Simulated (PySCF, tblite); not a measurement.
# C2H7FGeO2SSi, an adsorbate on a surface model (Si site with back bonds O[GeH3], O, F): infrared bands, interaction energy, NMR shifts and core binding energies, part 2 of 4

tblite 0.8.0 and PySCF 2.14.0. Atoms count from 0, parts from 1. Earlier steps stand in the parts before.

## (5) Nuclear shieldings: PBE0/pcSseg-1

The job: settings as JSON, then the geometry in Å.

```
{"job": {"kind": "nmr", "xc": "PBE0", "basis": "pcSseg-1"}, "charge": 0, "multiplicity": 1, "parts": [{"atoms": "0-10", "charge": 0, "multiplicity": 1}, {"atoms": "11-14", "charge": 0, "multiplicity": 1}]}
Si    -0.875103    -0.833400    -0.087491
O      0.506747    -0.043444    -0.134011
Ge     1.069094     1.613648    -0.399309
O     -2.051304     0.131557     0.443283
F     -1.249219    -1.269706    -1.590449
S     -0.712878    -2.587071     1.099198
H      0.727482     1.952561    -1.812839
H      2.530955     1.433061    -0.134965
H      0.375031     2.459937     0.618917
H     -2.916039    -0.223425     0.636295
H      0.273035    -3.129150     0.406287
C     -2.109476     3.758472    -2.250334
C     -1.999272     2.924533    -1.401767
H     -2.200428     4.491334    -2.996899
H     -1.942843     2.180131    -0.658394
```

With the program's defaults for keys left out, this is: GIAO PBE0/pcSseg-1 NMR shielding, non-relativistic, gas phase.

Standard output:

```text
coarse grid: 63472 points
cycle   1  E = -3094.1014452087  dE =  2.974e-01  |g| = 1.410e+00  |ddm| = 3.772e+00
cycle   2  E = -3093.8215155010  dE =  2.799e-01  |g| = 1.876e+00  |ddm| = 1.967e+00
cycle   3  E = -3094.3516115369  dE = -5.301e-01  |g| = 2.540e-01  |ddm| = 1.278e+00
cycle   4  E = -3094.3623295864  dE = -1.072e-02  |g| = 8.556e-02  |ddm| = 2.117e-01
cycle   5  E = -3094.3633109047  dE = -9.813e-04  |g| = 2.497e-02  |ddm| = 6.016e-02
cycle   6  E = -3094.3634168994  dE = -1.060e-04  |g| = 4.801e-03  |ddm| = 1.917e-02
cycle   7  E = -3094.3634192545  dE = -2.355e-06  |g| = 2.120e-03  |ddm| = 3.802e-03
final grid: 130752 points
cycle   8  E = -3094.3635005640  dE =  3.008e-06  |g| = 4.082e-03  |ddm| = 4.107e-03
cycle   9  E = -3094.3634856073  dE =  1.496e-05  |g| = 8.703e-03  |ddm| = 7.780e-03
cycle  10  E = -3094.3635046436  dE = -1.904e-05  |g| = 4.496e-04  |ddm| = 5.339e-03
cycle  11  E = -3094.3635046791  dE = -3.551e-08  |g| = 5.764e-05  |ddm| = 3.151e-04
cycle  12  E = -3094.3635046797  dE = -5.803e-10  |g| = 7.868e-06  |ddm| = 4.091e-05
converged SCF energy = -3094.3635046797

GIAO shielding tensors (ppm)
atom      isotropic    diamagn.    paramagn.     s11        s22        s33       span
  0 Si     398.487     880.952    -482.464    359.718    409.838    425.907     66.189
  1 O      300.285     404.974    -104.689    264.725    307.867    328.265     63.540
  2 Ge    1395.177    2757.285   -1362.108   1305.811   1315.055   1564.665    258.853
  3 O      273.793     389.447    -115.653    246.350    264.987    310.043     63.693
  4 F      288.843     470.964    -182.121    245.547    249.098    371.885    126.339
  5 S      731.523    1058.308    -326.785    645.234    683.950    865.385    220.151
  6 H       26.030      30.464      -4.434     20.182     21.806     36.102     15.920
  7 H       26.621      29.069      -2.447     19.063     22.572     38.230     19.167
  8 H       26.439      29.626      -3.187     20.631     22.730     35.955     15.324
  9 H       29.276      29.681      -0.405     20.858     24.182     42.788     21.930
 10 H       30.984      31.458      -0.474     22.961     27.680     42.312     19.351
 11 C      108.621     258.705    -150.084     26.203     26.873    272.786    246.583
 12 C      106.008     257.346    -151.338     16.081     20.835    281.108    265.027
 13 H       30.568      32.361      -1.794     25.003     25.157     41.542     16.539
 14 H       29.515      31.310      -1.795     21.265     24.125     43.156     21.891

== part 1 alone, relaxed ==
coarse grid: 48168 points
cycle   1  E = -3016.8995644270  dE =  1.597e-01  |g| = 1.381e+00  |ddm| = 3.290e+00
cycle   2  E = -3016.6011630147  dE =  2.984e-01  |g| = 1.877e+00  |ddm| = 1.823e+00
cycle   3  E = -3017.1312953009  dE = -5.301e-01  |g| = 2.408e-01  |ddm| = 1.238e+00
cycle   4  E = -3017.1405404574  dE = -9.245e-03  |g| = 8.729e-02  |ddm| = 2.004e-01
cycle   5  E = -3017.1415798855  dE = -1.039e-03  |g| = 2.320e-02  |ddm| = 5.798e-02
cycle   6  E = -3017.1416652440  dE = -8.536e-05  |g| = 4.326e-03  |ddm| = 1.691e-02
cycle   7  E = -3017.1416674931  dE = -2.249e-06  |g| = 9.024e-04  |ddm| = 2.926e-03
final grid: 97592 points
cycle   8  E = -3017.1416329060  dE = -5.181e-08  |g| = 1.046e-03  |ddm| = 2.102e-03
cycle   9  E = -3017.1416327921  dE =  1.139e-07  |g| = 1.380e-03  |ddm| = 1.749e-03
cycle  10  E = -3017.1416330937  dE = -3.016e-07  |g| = 1.568e-04  |ddm| = 9.045e-04
cycle  11  E = -3017.1416330981  dE = -4.374e-09  |g| = 1.569e-05  |ddm| = 1.258e-04
cycle  12  E = -3017.1416330981  dE = -2.410e-11  |g| = 5.588e-06  |ddm| = 1.250e-05
converged SCF energy = -3017.1416330981

GIAO shielding tensors (ppm)
atom      isotropic    diamagn.    paramagn.     s11        s22        s33       span
  0 Si     394.562     880.865    -486.302    355.673    403.794    424.221     68.548
  1 O      298.180     403.003    -104.823    240.822    300.988    352.730    111.908
  2 Ge    1404.750    2756.236   -1351.486   1305.578   1314.525   1594.146    288.568
  3 O      273.908     390.676    -116.768    252.981    261.949    306.794     53.813
  4 F      287.815     470.453    -182.639    243.460    245.054    374.929    131.469
  5 S      733.076    1058.181    -325.104    643.233    689.258    866.738    223.505
  6 H       26.571      28.918      -2.347     19.325     23.315     37.074     17.749
  7 H       26.817      28.360      -1.543     19.527     22.515     38.410     18.883
  8 H       26.595      29.040      -2.446     19.412     23.598     36.775     17.363
  9 H       29.239      30.871      -1.632     21.015     23.412     43.291     22.276
 10 H       30.978      30.503       0.475     23.077     27.436     42.420     19.344

== part 2 alone, relaxed ==
coarse grid: 3416 points
cycle   1  E = -77.1810079682  dE =  1.429e-01  |g| = 3.039e-01  |ddm| = 1.756e+00
cycle   2  E = -77.1883521968  dE = -7.344e-03  |g| = 2.528e-01  |ddm| = 6.467e-01
cycle   3  E = -77.2049330405  dE = -1.658e-02  |g| = 9.743e-03  |ddm| = 2.086e-01
cycle   4  E = -77.2049576781  dE = -2.464e-05  |g| = 1.304e-03  |ddm| = 1.302e-02
cycle   5  E = -77.2049580619  dE = -3.838e-07  |g| = 2.114e-04  |ddm| = 2.045e-03
final grid: 33160 points
cycle   6  E = -77.2188674626  dE = -1.145e-05  |g| = 2.933e-03  |ddm| = 1.540e-02
cycle   7  E = -77.2188679834  dE = -5.208e-07  |g| = 2.657e-03  |ddm| = 5.107e-03
cycle   8  E = -77.2188697282  dE = -1.745e-06  |g| = 6.655e-04  |ddm| = 2.220e-03
cycle   9  E = -77.2188698309  dE = -1.028e-07  |g| = 1.955e-04  |ddm| = 5.049e-04
cycle  10  E = -77.2188698406  dE = -9.624e-09  |g| = 5.947e-06  |ddm| = 1.192e-04
cycle  11  E = -77.2188698406  dE = -6.025e-12  |g| = 2.884e-07  |ddm| = 3.164e-06
converged SCF energy = -77.2188698406

GIAO shielding tensors (ppm)
atom      isotropic    diamagn.    paramagn.     s11        s22        s33       span
  0 C      110.506     257.581    -147.075     25.857     25.857    279.804    253.947
  1 C      110.509     257.578    -147.069     25.860     25.861    279.805    253.945
  2 H       30.685      31.602      -0.918     25.445     25.445     41.164     15.718
  3 H       30.687      31.606      -0.919     25.447     25.447     41.167     15.720
```

Run time: 46 s. Hardware: 1 thread of Intel Xeon 6975P-C, shared host; peak memory 0.88 GiB.

The references, computed at this level on geometries of the same kind, shield at (ppm): ¹H TMS 31.72, ¹³C TMS 186.9, ²⁹Si TMS 349.2, ¹⁹F CFCl3 170.9, ¹⁷O H2O 336.1, ³³S CS2 504, ⁷³Ge GeMe4 1331. Their shielding less the atom's gives the shift. The references are single molecules in the gas phase, so shifts against H2O, NH3, PH3, H3PO4 or CFCl3 are not on the usual liquid scales and can be off by tens of ppm.

```
atoms                          environment  σ (ppm)  δ (ppm)
  C12                carbon bonded to C, H    106.0     80.9
  C11                carbon bonded to C, H    108.6     78.3
   H6  hydrogen on a germanium bonded to O    26.03     5.69
   H8  hydrogen on a germanium bonded to O    26.44     5.28
   H7  hydrogen on a germanium bonded to O    26.62     5.10
   H9   hydrogen on an oxygen bonded to Si    29.28     2.44
  H14     hydrogen on a carbon bonded to C    29.52     2.20
  H13     hydrogen on a carbon bonded to C    30.57     1.15
  H10    hydrogen on a sulfur bonded to Si    30.98     0.73
  Si0          silicon bonded to F, 2 O, S    398.5    -49.3
   O3               oxygen bonded to Si, H    273.8     62.3
   O1              oxygen bonded to Ge, Si    300.3     35.8
  Ge2           germanium bonded to O, 3 H     1395      -64
   F4                fluorine bonded to Si    288.8   -117.9
   S5               sulfur bonded to Si, H      732     -228
```

The run also stored atomic charges by several schemes (e):

```
atoms  Mulliken    IAO  Hirshfeld  ESP fit
  Si0      1.24   1.55       0.49     0.73
   O1     -0.80  -0.86      -0.33    -0.43
  Ge2      0.52   0.75       0.42     0.43
   O3     -0.56  -0.79      -0.28    -0.55
   F4     -0.41  -0.54      -0.22    -0.30
   S5     -0.41  -0.34      -0.14    -0.41
  C11     -0.13  -0.21      -0.10    -0.37
  C12     -0.06  -0.20      -0.09    -0.16
```

Mayer bond orders: Si0–O1 1.09, O1–Ge2 0.69, Si0–O3 1.02, Si0–F4 0.96, Si0–S5 1.02, C11–C12 2.62.

Against the parts alone, each relaxed by itself:

```
atom  σ alone (ppm)  σ in the cluster  shift on binding (ppm)
 Ge2        1404.75           1395.18                   +9.57
 C12         110.51            106.01                   +4.50
 Si0         394.56            398.49                   -3.92
  O1         298.18            300.29                   -2.11
 C11         110.51            108.62                   +1.89
 H14          30.69             29.52                   +1.17
  H6          26.57             26.03                   +0.54
  H7          26.82             26.62                   +0.20
  H8          26.59             26.44                   +0.16
```

## (6) X-ray photoelectron lines: SCAN, X2C

Settings changed since step 5:

```diff
@@ -1,2 +1,2 @@
-{"job": {"kind": "nmr", "xc": "PBE0", "basis": "pcSseg-1"}, "charge": 0, "multiplicity": 1, "parts": [{"atoms": "0-10", "charge": 0, "multiplicity": 1}, {"atoms": "11-14", "charge": 0, "multiplicity": 1}]}
+{"job": {"kind": "xps", "holes": 3}, "charge": 0, "multiplicity": 1, "parts": [{"atoms": "0-10", "charge": 0, "multiplicity": 1}, {"atoms": "11-14", "charge": 0, "multiplicity": 1}]}
 Si    -0.875103    -0.833400    -0.087491
```

Level: delta-SCF UKS SCAN, pcX-2 on the ionised atom, pcseg-1 elsewhere, spin-free X2C.

Standard output:

```text
ground state, core basis on atom 3 (O), 199 functions
  cycle   1  E = -3113.79724331  |g| = 1.18e+00
  cycle   2  E = -3113.24990646  |g| = 2.08e+00
  cycle   3  E = -3114.04060731  |g| = 2.60e-01
  cycle   4  E = -3114.05473674  |g| = 9.55e-02
  cycle   5  E = -3114.05603343  |g| = 4.43e-02
  cycle   6  E = -3114.05640706  |g| = 1.56e-02
  cycle   7  E = -3114.05644923  |g| = 1.04e-02
  cycle   8  E = -3114.05647227  |g| = 2.16e-03
  cycle   9  E = -3114.05647402  |g| = 5.28e-04
  cycle  10  E = -3114.05647422  |g| = 1.75e-04
  E(ground) = -3114.23751050 Eh
hole in O 1s of atom 3
  cycle   1  E = -3093.42157439  |g| = 2.22e+00
  cycle   2  E = -3091.17054253  |g| = 2.54e+00
  cycle   3  E = -3093.93206350  |g| = 7.52e-01
  cycle   4  E = -3094.16663945  |g| = 3.65e-01
  cycle   5  E = -3094.17419639  |g| = 3.26e-01
  cycle   6  E = -3094.22642714  |g| = 9.65e-02
  cycle   7  E = -3094.23071149  |g| = 3.62e-02
  cycle   8  E = -3094.23120379  |g| = 8.64e-03
  cycle   9  E = -3094.23123503  |g| = 4.65e-03
  cycle  10  E = -3094.23124381  |g| = 1.65e-03
  cycle  11  E = -3094.23124551  |g| = 9.02e-04
  cycle  12  E = -3094.23124505  |g| = 1.66e-04
  E(ion) = -3094.41434935 Eh   <S^2> = 0.7611   hole on atom = 1.000   binding energy = 539.416 eV
ground state, core basis on atom 5 (S), 210 functions
  cycle   1  E = -3114.16799030  |g| = 4.11e-01
  cycle   2  E = -3114.16620996  |g| = 1.26e-01
  cycle   3  E = -3114.16300153  |g| = 1.82e-01
  cycle   4  E = -3114.16916550  |g| = 1.37e-02
  cycle   5  E = -3114.16920053  |g| = 5.37e-03
  cycle   6  E = -3114.16920532  |g| = 1.62e-03
  cycle   7  E = -3114.16920743  |g| = 2.02e-04
  E(ground) = -3114.33937911 Eh
hole in S 2p of atom 5
  cycle   1  E = -3107.48573606  |g| = 1.52e+00
  cycle   2  E = -3101.77800136  |g| = 2.21e+00
  cycle   3  E = -3097.36205423  |g| = 2.71e+00
  cycle   4  E = -3107.77991027  |g| = 4.70e-01
  cycle   5  E = -3107.86592062  |g| = 2.79e-01
  cycle   6  E = -3107.90331579  |g| = 1.55e-01
  cycle   7  E = -3107.90811912  |g| = 1.51e-01
  cycle   8  E = -3107.91897021  |g| = 4.84e-02
  cycle   9  E = -3107.92004179  |g| = 2.16e-02
  cycle  10  E = -3107.92023893  |g| = 7.25e-03
  cycle  11  E = -3107.92025835  |g| = 2.01e-03
  cycle  12  E = -3107.92026206  |g| = 1.13e-03
  cycle  13  E = -3107.92025990  |g| = 1.84e-04
  E(ion) = -3108.09826692 Eh   <S^2> = 0.7529   hole on atom = 1.001   binding energy = 169.829 eV
  2p3/2 = 169.568 eV   2p1/2 = 170.812 eV
ground state, core basis on atom 12 (C), 199 functions
  cycle   1  E = -3114.02669199  |g| = 6.19e-02
  cycle   2  E = -3114.02612990  |g| = 5.34e-02
  cycle   3  E = -3114.02622566  |g| = 5.13e-02
  cycle   4  E = -3114.02687105  |g| = 1.42e-02
  cycle   5  E = -3114.02693167  |g| = 1.88e-03
  cycle   6  E = -3114.02692949  |g| = 3.86e-04
  E(ground) = -3114.21221875 Eh
hole in C 1s of atom 12
  cycle   1  E = -3102.78065229  |g| = 1.50e+00
  cycle   2  E = -3096.51039810  |g| = 2.56e+00
  cycle   3  E = -3094.36496624  |g| = 2.06e+00
  cycle   4  E = -3103.08461032  |g| = 6.96e-01
  cycle   5  E = -3102.79347681  |g| = 8.30e-01
  cycle   6  E = -3103.32977252  |g| = 1.00e-01
  cycle   7  E = -3103.33420545  |g| = 6.31e-02
  cycle   8  E = -3103.33579488  |g| = 4.14e-02
  cycle   9  E = -3103.33688614  |g| = 2.38e-02
  cycle  10  E = -3103.33734496  |g| = 1.61e-02
  cycle  11  E = -3103.33753746  |g| = 6.25e-03
  cycle  12  E = -3103.33756227  |g| = 3.12e-03
  cycle  13  E = -3103.33757192  |g| = 1.81e-03
  cycle  14  E = -3103.33757280  |g| = 8.94e-04
  cycle  15  E = -3103.33757526  |g| = 5.74e-04
  cycle  16  E = -3103.33757596  |g| = 2.59e-04
  E(ion) = -3103.52213173 Eh   <S^2> = 0.8583   hole on atom = 1.000   binding energy = 290.892 eV

== part 1 alone, relaxed ==
ground state, core basis on atom 3 (O), 161 functions
  cycle   1  E = -3036.53386847  |g| = 1.14e+00
  cycle   2  E = -3035.96472158  |g| = 2.07e+00
  cycle   3  E = -3036.75249142  |g| = 2.13e-01
  cycle   4  E = -3036.76106807  |g| = 1.04e-01
  cycle   5  E = -3036.76293575  |g| = 3.05e-02
  cycle   6  E = -3036.76312319  |g| = 9.07e-03
  cycle   7  E = -3036.76314349  |g| = 3.13e-03
  cycle   8  E = -3036.76314328  |g| = 1.38e-03
  cycle   9  E = -3036.76314599  |g| = 2.46e-04
  E(ground) = -3036.93949961 Eh
hole in O 1s of atom 3
  cycle   1  E = -3016.13216272  |g| = 2.22e+00
  cycle   2  E = -3014.04551461  |g| = 2.54e+00
  cycle   3  E = -3016.61891443  |g| = 7.64e-01
  cycle   4  E = -3016.89298736  |g| = 3.17e-01
  cycle   5  E = -3016.92235523  |g| = 2.09e-01
  cycle   6  E = -3016.93698284  |g| = 6.89e-02
  cycle   7  E = -3016.93906767  |g| = 1.70e-02
  cycle   8  E = -3016.93922248  |g| = 4.35e-03
  cycle   9  E = -3016.93923153  |g| = 2.01e-03
  cycle  10  E = -3016.93923264  |g| = 1.02e-03
  cycle  11  E = -3016.93923377  |g| = 2.67e-04
  E(ion) = -3017.11748677 Eh   <S^2> = 0.7611   hole on atom = 1.000   binding energy = 539.384 eV
ground state, core basis on atom 5 (S), 172 functions
  cycle   1  E = -3036.87415191  |g| = 4.11e-01
  cycle   2  E = -3036.87240488  |g| = 1.24e-01
  cycle   3  E = -3036.86911884  |g| = 1.82e-01
  cycle   4  E = -3036.87529702  |g| = 1.44e-02
  cycle   5  E = -3036.87533648  |g| = 5.54e-03
  cycle   6  E = -3036.87534133  |g| = 1.70e-03
  cycle   7  E = -3036.87533851  |g| = 1.97e-04
  E(ground) = -3037.04106030 Eh
hole in S 2p of atom 5
  cycle   1  E = -3030.19131979  |g| = 1.52e+00
  cycle   2  E = -3028.44916272  |g| = 1.68e+00
  cycle   3  E = -3030.31563027  |g| = 6.87e-01
  cycle   4  E = -3030.59995626  |g| = 1.97e-01
  cycle   5  E = -3030.61627090  |g| = 1.49e-01
  cycle   6  E = -3030.62381894  |g| = 5.23e-02
  cycle   7  E = -3030.62469977  |g| = 2.28e-02
  cycle   8  E = -3030.62487830  |g| = 5.36e-03
  cycle   9  E = -3030.62489302  |g| = 1.82e-03
  cycle  10  E = -3030.62489385  |g| = 6.47e-04
  cycle  11  E = -3030.62489558  |g| = 4.08e-04
  E(ion) = -3030.79779126 Eh   <S^2> = 0.7529   hole on atom = 1.001   binding energy = 169.888 eV
  2p3/2 = 169.627 eV   2p1/2 = 170.871 eV

== part 2 alone, relaxed ==
ground state, core basis on atom 1 (C), 69 functions
  cycle   1  E = -77.28200519  |g| = 3.86e-01
  cycle   2  E = -77.27778969  |g| = 3.98e-01
  cycle   3  E = -77.32028452  |g| = 2.03e-02
  cycle   4  E = -77.32003586  |g| = 3.70e-02
  cycle   5  E = -77.32040153  |g| = 1.28e-03
  cycle   6  E = -77.32040168  |g| = 3.31e-04
  E(ground) = -77.32151749 Eh
hole in C 1s of atom 1
  cycle   1  E = -66.07269649  |g| = 1.50e+00
  cycle   2  E = -65.28850712  |g| = 1.82e+00
  cycle   3  E = -66.25417616  |g| = 8.92e-01
  cycle   4  E = -66.58950911  |g| = 2.35e-01
  cycle   5  E = -66.61904601  |g| = 3.77e-02
  cycle   6  E = -66.62021247  |g| = 1.31e-02
  cycle   7  E = -66.62066163  |g| = 8.77e-03
  cycle   8  E = -66.62096316  |g| = 5.15e-03
  cycle   9  E = -66.62102314  |g| = 1.20e-03
  cycle  10  E = -66.62102519  |g| = 3.27e-04
  E(ion) = -66.62113897 Eh   <S^2> = 0.8539   hole on atom = 1.000   binding energy = 291.172 eV
```

It took 59 s on 1 thread of Intel Xeon 6975P-C, shared host; peak memory 0.55 GiB.

The holes in one table. −ε is the ground-state orbital energy:

```
      hole  stands for             environment  ΔSCF (eV; 2p as the shell's mean)  −ε (eV)   ⟨S²⟩
 O1s on O3          O3  oxygen bonded to Si, H                             539.42    517.5  0.761
 S2p on S5          S5  sulfur bonded to Si, H                             169.98    158.2  0.753
C1s on C12         C12   carbon bonded to C, H                  290.89 (doubtful)    273.7  0.858
```

Doubtful: the ion did not converge, its hole moved, or its ⟨S²⟩ is well above 0.75.

With the spin-orbit splitting: S5 2p3/2 169.57, 2p1/2 170.81 eV. The table gives each 2p level as the mean over the whole 2p shell (two parts 2p3/2, one part 2p1/2), which differs a little from the single hole in the log.

Against the parts alone, each relaxed by itself:

```
     hole  alone (eV)  in the cluster  change (eV)
O1s on O3      539.38          539.42        +0.03
S2p on S5      170.04          169.98        -0.06
```

[end of part 2 of 4]
